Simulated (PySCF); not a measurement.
# C₅H₉B: a tour of settings

Aim: see how C₅H₉B (`B/C=C/C(=C)C`) answers to the choice of functional, basis, grid and SCF options, and what happens with inputs that are wrong on purpose.

Programs: PySCF 2.14.0, with density-fitted response routines of our own. Each step states its level of theory. These are calculated values for one molecule in the gas phase, unless marked as measured. Atoms are numbered from 0 throughout.

1 further run of the same task is left out (for a known fault of the program).

**1. The starting structure**

15 atoms, charge 0, multiplicity 1; geometry from: GFN2-xTB.

Bonds of the start (Å): B0–C1 1.53, C1–C2 1.35, C2–C3 1.45, C3–C4 1.34, C3–C5 1.50, B0–H6 1.17, B0–H7 1.17, C1–H8 1.08, C2–H9 1.08, C4–H10 1.08, C4–H11 1.08, C5–H12 1.09, C5–H13 1.09, C5–H14 1.09.

**2. Nuclear shieldings: PBE0/pcSseg-1**

What the job is given:

```
{"job": {"kind": "nmr", "xc": "PBE0", "basis": "pcSseg-1"}, "charge": 0, "multiplicity": 1}
B      2.836655     0.635843    -0.132680
C      1.360778     0.487660     0.259465
C      0.454358    -0.165870    -0.495752
C     -0.954271    -0.349609    -0.198847
C     -1.728213    -1.027008    -1.051570
C     -1.510321     0.229558     1.067663
H      3.224419     0.169143    -1.133943
H      3.577201     1.214151     0.565633
H      1.006832     0.923514     1.187397
H      0.782160    -0.611169    -1.427954
H     -1.334740    -1.446143    -1.962439
H     -2.777557    -1.185143    -0.868038
H     -1.000060    -0.192255     1.932254
H     -1.369127     1.309161     1.084485
H     -2.572527     0.016157     1.152414
```

Method: GIAO PBE0/pcSseg-1 NMR shielding, non-relativistic, gas phase.

Launch:

```sh
OMP_NUM_THREADS=1 python probes_run.py task.json out
```

The driver reads the jobs from task.json and runs them one after another.

What it wrote:

```text
coarse grid: 12096 points
cycle   1  E = -220.3562675124  dE =  5.238e-01  |g| = 3.681e-01  |ddm| = 3.393e+00
cycle   2  E = -220.3539460825  dE =  2.321e-03  |g| = 3.938e-01  |ddm| = 7.501e-01
cycle   3  E = -220.3943248122  dE = -4.038e-02  |g| = 9.622e-02  |ddm| = 4.084e-01
cycle   4  E = -220.3966095885  dE = -2.285e-03  |g| = 2.824e-02  |ddm| = 1.070e-01
cycle   5  E = -220.3968314680  dE = -2.219e-04  |g| = 7.086e-03  |ddm| = 3.705e-02
cycle   6  E = -220.3968484213  dE = -1.695e-05  |g| = 1.673e-03  |ddm| = 8.905e-03
cycle   7  E = -220.3968489821  dE = -5.607e-07  |g| = 8.765e-04  |ddm| = 2.220e-03
final grid: 115600 points
cycle   8  E = -220.4322762610  dE = -4.431e-05  |g| = 7.939e-03  |ddm| = 3.952e-02
cycle   9  E = -220.4322718517  dE =  4.409e-06  |g| = 8.938e-03  |ddm| = 1.625e-02
cycle  10  E = -220.4322931828  dE = -2.133e-05  |g| = 1.747e-03  |ddm| = 9.400e-03
cycle  11  E = -220.4322939710  dE = -7.882e-07  |g| = 2.634e-04  |ddm| = 1.597e-03
cycle  12  E = -220.4322939873  dE = -1.624e-08  |g| = 7.307e-05  |ddm| = 2.524e-04
cycle  13  E = -220.4322939889  dE = -1.569e-09  |g| = 1.015e-05  |ddm| = 8.634e-05
cycle  14  E = -220.4322939889  dE = -1.558e-11  |g| = 7.128e-06  |ddm| = 1.924e-05
converged SCF energy = -220.4322939889

GIAO shielding tensors (ppm)
atom      isotropic    diamagn.    paramagn.     s11        s22        s33       span
  0 B       29.396     191.560    -162.164    -23.093    -16.173    127.454    150.547
  1 C       45.179     255.715    -210.536    -64.719     17.435    182.822    247.541
  2 C       12.149     255.901    -243.752    -90.426      1.143    125.730    216.156
  3 C       34.496     260.910    -226.414    -78.665     20.418    161.735    240.400
  4 C       50.018     252.935    -202.917    -52.079     59.910    142.222    194.301
  5 C      165.813     246.816     -81.004    156.565    157.071    183.802     27.237
  6 H       24.798      29.800      -5.002     18.486     27.836     28.071      9.585
  7 H       24.709      29.273      -4.564     19.576     27.092     27.459      7.883
  8 H       24.492      33.845      -9.353     19.961     23.800     29.716      9.755
  9 H       24.217      34.744     -10.528     21.538     23.170     27.942      6.404
 10 H       25.877      31.743      -5.867     23.102     25.070     29.458      6.356
 11 H       25.729      30.506      -4.777     22.755     24.791     29.640      6.884
 12 H       29.552      29.981      -0.429     25.797     27.932     34.925      9.128
 13 H       29.551      29.989      -0.438     25.783     27.957     34.913      9.130
 14 H       29.739      29.477       0.263     25.721     28.995     34.502      8.781
```

Run time: 35 s. Hardware: 1 thread of Arm Neoverse N1, shared host; peak memory 0.72 GiB.

The references, computed at this level on geometries of the same kind, shield at (ppm): 1H TMS 31.72, 13C TMS 186.9, 11B BF3·OEt2 100.1. Their shielding less the atom's gives the shift. The references are single molecules in the gas phase. Atoms listed in one row are averaged.

```csv
atoms,environment,σ (ppm),δ (ppm),δ scaled to CDCl3
C2,alkene CH,12.1,174.8,168.7
C3,fully substituted alkene carbon,34.5,152.4,146.9
C1,alkene CH,45.2,141.7,136.4
C4,terminal =CH2 carbon,50.0,136.9,131.7
C5,allylic methyl carbon,165.8,21.1,18.7
H9,hydrogen on an alkene CH,24.22,7.50,7.18
H8,hydrogen on an alkene CH,24.49,7.22,6.92
"H6, H7",hydrogen on a boron bonded to C,24.75,6.96,–
H11,hydrogen on a terminal =CH2 carbon,25.73,5.99,5.75
H10,hydrogen on a terminal =CH2 carbon,25.88,5.84,5.61
"H12, H13, H14",hydrogen on an allylic methyl carbon,29.61,2.10,2.09
B0,"boron bonded to C, 2 H",29.4,70.7,–
```

The scaled column applies a straight-line fit of computed shieldings to shifts measured in CDCl3 (root-mean-square error 0.16 ppm for H, 1.9 ppm for C).

Charges from the same density, by scheme (e):

```
atoms  Mulliken    IAO  Hirshfeld  ESP fit
   B0      0.19  -0.01       0.11     0.27
   C1     -0.31  -0.29      -0.13    -0.17
   C2     -0.04  -0.06       0.00    -0.30
   C3     -0.43   0.02       0.01     0.41
   C4     -0.03  -0.29      -0.08    -0.57
   C5     -0.14  -0.43      -0.11    -0.56
```

Mayer bond orders: B0–C1 1.08, C1–C2 1.73, C2–C3 1.09, C3–C4 1.88, C3–C5 1.06.

The fields below are evaluated on a grid from the run's orbitals.

Frontier orbitals at PBE0/pcSseg-1, with the share of their density that lies nearest to each atom:

```csv
orbital,energy (eV),lies on
HOMO,-7.23,"C1, C4 about 26 % each; C3 16 %; C2 9 %"
LUMO,-2.26,B0 27 %; C2 20 %; C4 14 %
```

ELF in a plane through or near 13 of the atoms.

Ten even steps from ' ' (0.00) to '@' (1.00):
```
                                                        
                                                        
                                                        
                                                        
                                                        
          ::::    ..%%@@==    ::==::--**##..            
      ::##@@%%..  --@@@@@@  ..++**++%%@@@@##            
      @@@@@@@@**..--@@@@@@....==++..@@@@@@%%            
      @@@@@@@@%%==****##++    ++++==%%@@@@--            
      ##@@@@@@----@@..==##==++++##**..                  
      ..==**++##--%%**##++::@@--..++::::**++..          
        ..##@@@@##--..==--::##++%%**--@@@@@@%%          
        ++@@@@@@@@::  **@@%%==..**==::@@@@@@@@          
        ++@@@@@@@@    @@@@@@--  %%@@%%**##%%--          
        ..%%@@@@**    @@@@@@  ::@@@@@@==....            
            ....      ..++..  --@@@@@@==                
                                %%@@##..                
                                                        
                                                        
                                                        
```
The map spans 12.7 Å across and 9.7 Å up, centred on the molecule. Atoms in the plane (x, y in Å): B0 (-2.9, -0.1), C1 (-1.4, 0.3), C2 (-0.4, -0.6), C3 (1.0, -0.2), C4 (1.9, -1.2), C5 (1.4, 1.2), H6 (-3.2, -1.2), H7 (-3.8, 0.7), H8 (-1.2, 1.4), H9 (-0.6, -1.6), H10 (1.6, -2.3), H11 (3.0, -1.0), H14 (2.5, 1.3).

On the surface of density 0.002 e/bohr³ the electrostatic potential runs from -0.57 to 0.98 V.

**3. Excited states and response: PBE0/def2-SVPD**

Settings changed since step 2:

```diff
@@ -1,2 +1,2 @@
-{"job": {"kind": "nmr", "xc": "PBE0", "basis": "pcSseg-1"}, "charge": 0, "multiplicity": 1}
+{"job": {"kind": "uv", "xc": "PBE0", "basis": "def2-SVPD", "nstates": 6, "ntriplets": 2}, "charge": 0, "multiplicity": 1}
 B      2.836655     0.635843    -0.132680
```

Level: TDDFT PBE0/def2-SVPD, vertical, gas phase, core orbitals frozen in the response.

What it wrote:

```text
coarse grid: 12096 points
cycle   1  E = -220.2369485381  dE =  4.705e-01  |g| = 3.540e-01  |ddm| = 7.724e+00
cycle   2  E = -220.2340376172  dE =  2.911e-03  |g| = 3.819e-01  |ddm| = 1.777e+00
cycle   3  E = -220.2728800235  dE = -3.884e-02  |g| = 9.531e-02  |ddm| = 8.683e-01
cycle   4  E = -220.2751586166  dE = -2.279e-03  |g| = 2.980e-02  |ddm| = 2.533e-01
cycle   5  E = -220.2754138507  dE = -2.552e-04  |g| = 6.757e-03  |ddm| = 8.563e-02
cycle   6  E = -220.2754298193  dE = -1.597e-05  |g| = 1.615e-03  |ddm| = 2.146e-02
cycle   7  E = -220.2754303531  dE = -5.338e-07  |g| = 8.679e-04  |ddm| = 4.259e-03
final grid: 115600 points
cycle   8  E = -220.3104638430  dE = -5.054e-05  |g| = 7.653e-03  |ddm| = 1.986e-01
cycle   9  E = -220.3104591928  dE =  4.650e-06  |g| = 8.708e-03  |ddm| = 4.831e-02
cycle  10  E = -220.3104800909  dE = -2.090e-05  |g| = 1.737e-03  |ddm| = 2.229e-02
cycle  11  E = -220.3104808892  dE = -7.982e-07  |g| = 2.591e-04  |ddm| = 3.581e-03
cycle  12  E = -220.3104809049  dE = -1.568e-08  |g| = 7.817e-05  |ddm| = 7.884e-04
cycle  13  E = -220.3104809067  dE = -1.832e-09  |g| = 1.056e-05  |ddm| = 3.130e-04
cycle  14  E = -220.3104809067  dE = -2.973e-11  |g| = 3.246e-06  |ddm| = 4.741e-05
converged SCF energy = -220.3104809067

Static polarisability (au): isotropic 85.149, principal 51.124 73.832 130.491

Singlet excitations
state   eV       nm        f      main configurations
  1   4.6911    264.3   0.58467   H->L 0.97
  2   5.1332    241.5   0.00002   H-1->L 0.97
  3   5.2838    234.6   0.00035   H-2->L 0.97
  4   6.1685    201.0   0.04862   H-3->L 0.89
  5   6.6074    187.6   0.00168   H-4->L 0.93
  6   6.8568    180.8   0.00046   H->L+2 0.98

Triplet excitations (Tamm-Dancoff, eV): 2.6754 4.4442
```

Run time: 44 s. Hardware: 1 thread of Arm Neoverse N1, shared host; peak memory 0.76 GiB.

The orbitals next to the gap, with their largest atomic shares:

| orbital | eV | atoms |
| --- | --- | --- |
| HOMO−3 | -9.23 | C2 26 %, C3 19 %, C1 17 % |
| HOMO−2 | -9.20 | B0 29 %, C1 19 %, H7 16 % |
| HOMO−1 | -9.02 | B0 36 %, H6 23 %, C1 16 % |
| HOMO | -7.24 | C4 26 %, C1 23 %, C3 19 % |
| LUMO | -2.27 | B0 26 %, C2 19 %, C1 16 % |
| LUMO+1 | 0.29 | B0 24 %, C3 19 %, C4 17 % |
| LUMO+2 | 0.69 | C5 17 %, B0 16 %, C4 15 % |

With each of the 6 states as a Gaussian band of 0.4 eV half-width at 1/e, the curve within the window shown has maxima at 264 nm (ε 24,000), 201 nm (ε 2,000) L/(mol cm). Beyond the last state computed it falls off for lack of states. The curve at chosen wavelengths:

nm, ε (L/mol/cm) and a bar:
```
      173         25 
      178         90 
      183        287 
      188        740 #
      194       1531 ##
      199       1961 ##
      204       1866 ##
      209       1368 ##
      214        810 #
      219        457 #
      225        515 #
      230       1224 ##
      235       2931 ####
      240       5978 ########
      245      10329 #############
      250      15346 ####################
      256      20668 ##########################
      261      23234 ##############################
      266      23502 ##############################
      271      21634 ############################
      276      18307 #######################
      281      14370 ##################
      287       9844 #############
      292       6732 #########
      297       4371 ######
      302       2709 ###
```

Leading natural transition orbitals of singlet state 1: the hole lies on C4 29 %; C1 23 %; C3 18 %; the particle on B0 34 %; C2 20 %; H6, H7 about 8 % each.

Ground-state properties from the same run:

```
           property  computed
  dipole moment (D)      2.26
polarisability (Å³)     12.62
 HOMO–LUMO gap (eV)      4.97
      −ε(HOMO) (eV)      7.24
```

**4. Indirect couplings: X3LYP/pcSseg-1**

Settings changed since step 3:

```diff
@@ -1,2 +1,2 @@
-{"job": {"kind": "uv", "xc": "PBE0", "basis": "def2-SVPD", "nstates": 6, "ntriplets": 2}, "charge": 0, "multiplicity": 1}
+{"job": {"kind": "j", "xc": "X3LYP", "basis": "pcSseg-1", "scf": {"level_shift": 0.3}}, "charge": 0, "multiplicity": 1}
 B      2.836655     0.635843    -0.132680
```

With the program's defaults for keys left out, this is: X3LYP/pcSseg-1 indirect spin-spin coupling, non-relativistic, gas phase.

What it wrote:

```text
final grid: 115600 points
cycle   1  E = -220.5805610020  dE =  4.758e-01  |g| = 3.004e-01  |ddm| = 3.341e+00
cycle   2  E = -220.6058693146  dE = -2.531e-02  |g| = 1.549e-01  |ddm| = 3.785e-01
cycle   3  E = -220.6118513325  dE = -5.982e-03  |g| = 2.814e-02  |ddm| = 1.348e-01
cycle   4  E = -220.6121357429  dE = -2.844e-04  |g| = 1.164e-02  |ddm| = 4.855e-02
cycle   5  E = -220.6121873403  dE = -5.160e-05  |g| = 2.779e-03  |ddm| = 2.033e-02
cycle   6  E = -220.6121920675  dE = -4.727e-06  |g| = 1.212e-03  |ddm| = 7.915e-03
cycle   7  E = -220.6121929506  dE = -8.831e-07  |g| = 4.932e-04  |ddm| = 3.235e-03
cycle   8  E = -220.6121931120  dE = -1.614e-07  |g| = 1.921e-04  |ddm| = 1.470e-03
cycle   9  E = -220.6121931436  dE = -3.163e-08  |g| = 7.977e-05  |ddm| = 6.681e-04
cycle  10  E = -220.6121931508  dE = -7.160e-09  |g| = 3.961e-05  |ddm| = 2.801e-04
cycle  11  E = -220.6121931526  dE = -1.832e-09  |g| = 2.369e-05  |ddm| = 1.251e-04
cycle  12  E = -220.6121931532  dE = -5.797e-10  |g| = 1.094e-05  |ddm| = 6.504e-05
level shift removed, Fock matrix diagonalised once more
converged SCF energy = -220.6121931532

Indirect spin-spin couplings (Hz)
  i      j    bonds     total        FC       PSO       DSO        SD
  0 B    1 C    1     72.070    74.108    -2.254     0.158     0.057
  0 B    2 C    2      5.065     3.614     0.591    -0.053     0.912
  0 B    3 C    3      4.951     5.073     0.129    -0.074    -0.176
  0 B    4 C    4      0.911     0.616    -0.105    -0.068     0.468
  0 B    6 H    1    126.661   127.421    -1.491     0.387     0.344
  0 B    7 H    1    126.500   127.184    -1.418     0.346     0.388
  0 B    8 H    2      2.991     3.672    -0.142    -0.500    -0.039
  0 B    9 H    3      5.373     5.423    -0.037    -0.012    -0.000
  0 B   10 H    5     -0.354    -0.249     0.069    -0.158    -0.017
  1 C    2 C    1     82.217    91.590    -9.549     0.176         -
  1 C    3 C    2     -3.289    -3.323     0.056    -0.022         -
  1 C    4 C    3      7.988     7.268     0.809    -0.090         -
  1 C    5 C    3      2.260     2.334    -0.083     0.009         -
  1 C    6 H    2      2.555     3.164    -0.434    -0.175         -
  1 C    7 H    2      2.790     3.317    -0.363    -0.165         -
  1 C    8 H    1    144.799   143.485     0.535     0.778         -
  1 C    9 H    2     -0.077     1.699    -1.360    -0.416         -
  1 C   10 H    4     -1.438    -1.546     0.379    -0.272         -
  1 C   11 H    4     -0.565    -0.567     0.360    -0.358         -
  1 C   12 H    4     -0.758    -0.672    -0.208     0.122         -
  1 C   13 H    4     -0.739    -0.653    -0.210     0.124         -
  1 C   14 H    4      0.921     1.000     0.261    -0.340         -
  2 C    3 C    1     68.155    71.307    -3.399     0.247         -
  2 C    4 C    2     -1.708    -1.997     0.317    -0.028         -
  2 C    5 C    2      2.150     2.338    -0.178    -0.010         -
  2 C    6 H    3      3.885     3.857     0.014     0.014         -
  2 C    7 H    3      6.353     6.396     0.304    -0.347         -
  2 C    8 H    2     -4.018    -2.069    -1.601    -0.348         -
  2 C    9 H    1    155.997   155.309    -0.190     0.879         -
  2 C   10 H    3      7.162     7.195    -0.093     0.060         -
  2 C   11 H    3      9.840     9.971     0.357    -0.488         -
  2 C   12 H    3      1.881     2.087    -0.179    -0.027         -
  2 C   13 H    3      1.885     2.091    -0.181    -0.025         -
  2 C   14 H    3      5.583     5.700     0.326    -0.443         -
  3 C    4 C    1     95.233   104.628    -9.581     0.185         -
  3 C    5 C    1     55.367    56.428    -1.277     0.217         -
  3 C    6 H    4      0.235     0.258     0.140    -0.164         -
  3 C    7 H    4      1.469     1.500     0.170    -0.201         -
  3 C    8 H    3      6.492     6.628    -0.210     0.074         -
  3 C    9 H    2      3.070     3.807    -0.567    -0.171         -
  3 C   10 H    2     -3.252    -1.339    -1.480    -0.433         -
  3 C   11 H    2     -3.626    -1.789    -1.404    -0.433         -
  3 C   12 H    2     -7.461    -7.467     0.075    -0.069         -
  3 C   13 H    2     -7.425    -7.430     0.074    -0.070         -
  3 C   14 H    2     -2.934    -2.588    -0.227    -0.120         -
  4 C    5 C    2      0.550     0.885    -0.287    -0.048         -
  4 C    6 H    5     -0.667    -0.599     0.055    -0.123         -
  4 C    7 H    5     -0.582    -0.501     0.124    -0.204         -
  4 C    8 H    4     -1.993    -2.070     0.402    -0.325         -
  4 C    9 H    3      4.845     5.014    -0.204     0.035         -
  4 C   10 H    1    165.173   164.144     0.425     0.604         -
  4 C   11 H    1    166.766   165.739     0.432     0.596         -
  4 C   12 H    3      7.305     7.485     0.222    -0.403         -
  4 C   13 H    3      7.303     7.483     0.225    -0.405         -
  4 C   14 H    3      4.922     5.273    -0.374     0.023         -
  5 C    6 H    5      0.220     0.257     0.150    -0.187         -
  5 C    8 H    4      0.187     0.080    -0.211     0.318         -
  5 C    9 H    3      3.719     3.844     0.349    -0.473         -
  5 C   10 H    3      8.409     8.576     0.352    -0.520         -
  5 C   11 H    3      5.382     5.518    -0.106    -0.030         -
  5 C   12 H    1    143.807   141.756     1.375     0.676         -
  5 C   13 H    1    143.862   141.813     1.373     0.676         -
  5 C   14 H    1    144.251   142.258     1.332     0.661         -
  6 H    7 H    2      1.564     2.102     1.699    -2.237         -
  6 H    8 H    3      6.612     7.166     1.697    -2.251         -
  6 H    9 H    4      0.333     0.154    -0.978     1.157         -
  6 H   10 H    6      0.215     0.248     0.019    -0.052         -
  7 H    8 H    3      3.939     4.038     0.246    -0.345         -
  7 H    9 H    4      0.221     0.483     0.938    -1.200         -
  7 H   11 H    6      0.186     0.347     0.643    -0.803         -
  8 H    9 H    3     13.143    14.033     2.266    -3.156         -
  8 H   10 H    5      0.525     0.746     1.065    -1.286         -
  8 H   11 H    5      0.631     0.819     0.939    -1.127         -
  8 H   12 H    5      0.491     0.179    -1.635     1.947         -
  8 H   13 H    5      0.489     0.174    -1.646     1.961         -
  8 H   14 H    5     -0.151    -0.030     0.952    -1.073         -
  9 H   10 H    4     -0.347    -0.608    -1.468     1.729         -
  9 H   11 H    4     -0.852    -0.531     1.388    -1.710         -
  9 H   12 H    4     -1.014    -0.720     1.320    -1.613         -
  9 H   13 H    4     -1.006    -0.713     1.320    -1.613         -
  9 H   14 H    4      0.373     0.654     1.513    -1.795         -
 10 H   11 H    2     -1.314    -1.188     3.353    -3.480         -
 10 H   12 H    4     -2.259    -1.929     1.437    -1.767         -
 10 H   13 H    4     -2.225    -1.895     1.439    -1.769         -
 11 H   12 H    4     -2.465    -2.213     0.957    -1.210         -
 11 H   13 H    4     -2.442    -2.189     0.965    -1.219         -
 12 H   13 H    2    -15.593   -15.542     2.463    -2.514         -
 12 H   14 H    2    -12.248   -12.119     2.492    -2.620         -
 13 H   14 H    2    -12.223   -12.094     2.492    -2.621         -
```

Run time: 38 s. Hardware: 1 thread of Arm Neoverse N1, shared host; peak memory 0.77 GiB.

The basis is not made for couplings: without tight functions at the nuclei these values are rough.

Couplings of 1 Hz or more, nine at most for each number of bonds, with means over like pairs (isotopes 11B, 13C, 1H):

```
   pair  bonds  J (Hz)  Fermi contact (Hz)  dihedral (°)
 C4–H11      1   166.8               165.7             –
 C4–H10      1   165.2               164.1             –
  C2–H9      1   156.0               155.3             –
  C1–H8      1   144.8               143.5             –
 C5–H12      1   144.0               141.9             –
  B0–H6      1   126.6               127.3             –
  C3–C4      1    95.2               104.6             –
  C1–C2      1    82.2                91.6             –
  B0–C1      1    72.1                74.1             –
H12–H13      2   -13.4               -13.3             –
 C3–H12      2    -5.9                -5.8             –
  B0–C2      2     5.1                 3.6             –
  C2–H8      2    -4.0                -2.1             –
 C3–H11      2    -3.6                -1.8             –
  C1–C3      2    -3.3                -3.3             –
 C3–H10      2    -3.3                -1.3             –
  C3–H9      2     3.1                 3.8             –
  B0–H8      2     3.0                 3.7             –
  H8–H9      3    13.1                14.0          -180
 C2–H11      3     9.8                10.0          -180
 C5–H10      3     8.4                 8.6          -180
  C1–C4      3     8.0                 7.3          -180
 C2–H10      3     7.2                 7.2             0
 C4–H12      3     6.5                 6.7             –
  C3–H8      3     6.5                 6.6             0
 C5–H11      3     5.4                 5.5             0
  B0–H9      3     5.4                 5.4             0
  C4–H8      4    -2.0                -2.1             –
H11–H12      4    -1.6                -1.5             –
H10–H12      4    -1.5                -1.3             –
 C1–H10      4    -1.4                -1.5             –
```

The spin-dipole term was solved for some atoms only; pairs without it lack that part.

Quadrupole couplings from the field gradients of the same density:

```
atom  isotope  eQq/h (MHz)     η
  B0      11B        5.764  0.03
```

Shifts (PBE0/pcSseg-1, scaled to CDCl3 for protons on carbon, raw for the others) and these couplings together give the proton spectrum at 600 MHz below. Couplings to quadrupolar nuclei are left out.

1H NMR δ 7.18 (d, J = 13.1 Hz, 1H), 6.96 (br, 2H), 6.92 (m, 1H), 5.75 (quint, J = 1.6 Hz, 1H), 5.61 (quint, J = 1.4 Hz, 1H), 2.09 (t, J = 1.6 Hz, 3H).

(Continued in part 2 of 2.)
